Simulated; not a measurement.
# CuO (zincblende): one cell, many starting occupations

Aim: start the open shells of CuO (zincblende) from different occupation matrices at one fixed cell, and see in which states the SCF ends. Cell and atoms stay fixed. The start comes from a prototype table, not from a measured structure.

Program: an electronic-structure code. Level of theory: DFT PBE+U (U_eff = 8 eV on Cu d), plane waves, PAW. These are calculated values, not measurements.

## 1. The system as given

It takes space group F-43m (No. 216, cubic). Conventional cell: a = 4.655 Å, b = 4.655 Å, c = 4.655 Å, α = 90.00°, β = 90.00°, γ = 90.00°. Cu (site symmetry -43m) is surrounded by 4 O at 2.02 Å. O (site symmetry -43m) is surrounded by 4 Cu at 2.02 Å.

Structure file:

```
Cu O
1.0
     0.00000    2.32725    2.32725
     2.32725    0.00000    2.32725
     2.32725    2.32725    0.00000
Cu O
1 1
Direct
  0.00000 0.00000 0.00000
  0.25000 0.25000 0.25000
```

Magnetic order typed: ferromagnetic.

The runs: from atoms, symmetry kept, no search; natural orbitals of the symmetric run, filled by rank; random orbitals: single harmonics, first filling; random orbitals: fully mixed, first filling; random orbitals: drawn by pairs, first filling; from atoms, default search.

## 2. From atoms, symmetry kept, no search

File input.yaml:

```yaml
crystal:
  lattice:
    - [0.0, 2.32725273, 2.32725273]
    - [2.32725273, 0.0, 2.32725273]
    - [2.32725273, 2.32725273, 0.0]
  atoms:
    - { symbol: Cu, position: [0.0, 0.0, 0.0], spin: 1.0 }
    - { symbol: O, position: [0.25, 0.25, 0.25] }
basis:
  ecutwfc: 420
  ecutrho_ratio: 4
kpoints:
  mp_grid: { grid: [7, 7, 7] }
hamiltonian:
  xc: pbe
  hubbard: { sites: [{ site: 0, l: d, u_eff: 8.0 }] }
scf:
  occupations: { method: gaussian, width: 0.05 }
  lower_state_search: "off"
  max_iter: 150
output:
  forces: true
  stress: true
  eigenvalues: true
  populations: true
  hubbard: { sites: [{ site: 0, l: d }] }
magnetization:
  spin_polarized: true
```

Command:

```sh
$ dft run input.yaml --threads 2 --pin off --max-ram 3072MiB --backend cpu --events-out ev --progress --plain --runs-dir out
```

What it wrote, shortened:

```text
Warning: RAYON_NUM_THREADS=2 ignored (pool sized by the plan → 2); use --threads N
Cu: projections on atomic orbitals take those of the free atom [Ne] 3s2 3p6 3d10 4s1, of charge +0.00 (hamiltonian.pseudopotentials.projection_atoms); the dataset's partial waves leave at most 2.0e-6 of an orbital's norm unspanned inside its sphere
O: projections on atomic orbitals take those of the free atom [He] 2s2 2p4, of charge +0.00 (hamiltonian.pseudopotentials.projection_atoms); the dataset's partial waves leave at most 1.9e-8 of an orbital's norm unspanned inside its sphere
[...]
Pseudopotentials: kind: paw
Pseudopotential: Cu, paw, valence charge 19, recommended cutoff 420 eV (normal), Cu.paw
[...]
Occupation matrices written to <dir>
--- Löwdin populations: 2 sites ---
  site symbol       q [e]    m [muB]
     0     Cu     18.0982     0.2565
     1      O      6.7925     0.5620
  spilling = 0.004375 (of n_electrons = 25.000000)
--- Occupation matrices: 1 shell (run DFT+U table (all-electron-ortho-atomic); ε = 5.78e-4) ---
  Cu0 d_3D: site group Td (-43m)
  Cu0 d_3D up     Tr n = 4.9584  λ = 0.987 0.987 0.987 0.998 0.998  [3× xz 0.33 (T2 1.00) T2(1.00) | 2× z2 0.50 (E 1.00) E(1.00)]
  Cu0 d_3D dn     Tr n = 4.6769  λ = 0.902 0.902 0.902 0.986 0.986  [3× xz 0.33 (T2 1.00) T2(1.00) | 2× z2 0.50 (E 1.00) E(1.00)]
  Tr n, λ and their labels are of the run-group-symmetrised matrices; stabiliser: 24 of 48 elements of G0×{1,Θ} (closed), max defect 3.3e-15 at τ = 1.2e-4
```

Run time: 1.9 s. Hardware: 2 threads of Arm Neoverse V2, shared host; peak memory 0.29 GiB.

Result: no gap, pressure -3.4 GPa, moments in spheres Cu 0.32; O 0.47 μB, largest force component 0.00 eV/Å, 24 symmetry operations imposed.

The shells' filling, with natural orbitals sorted by occupation:

| shell | channel | electrons | over 0.8 | 0.2 to 0.8 | under 0.2 |
| --- | --- | --- | --- | --- | --- |
| Cu 3d (atom 1) | up | 4.96 | 5 | 0 | 0 |
| Cu 3d (atom 1) | down | 4.68 | 5 | 0 | 0 |

[end of part 1 of 4]
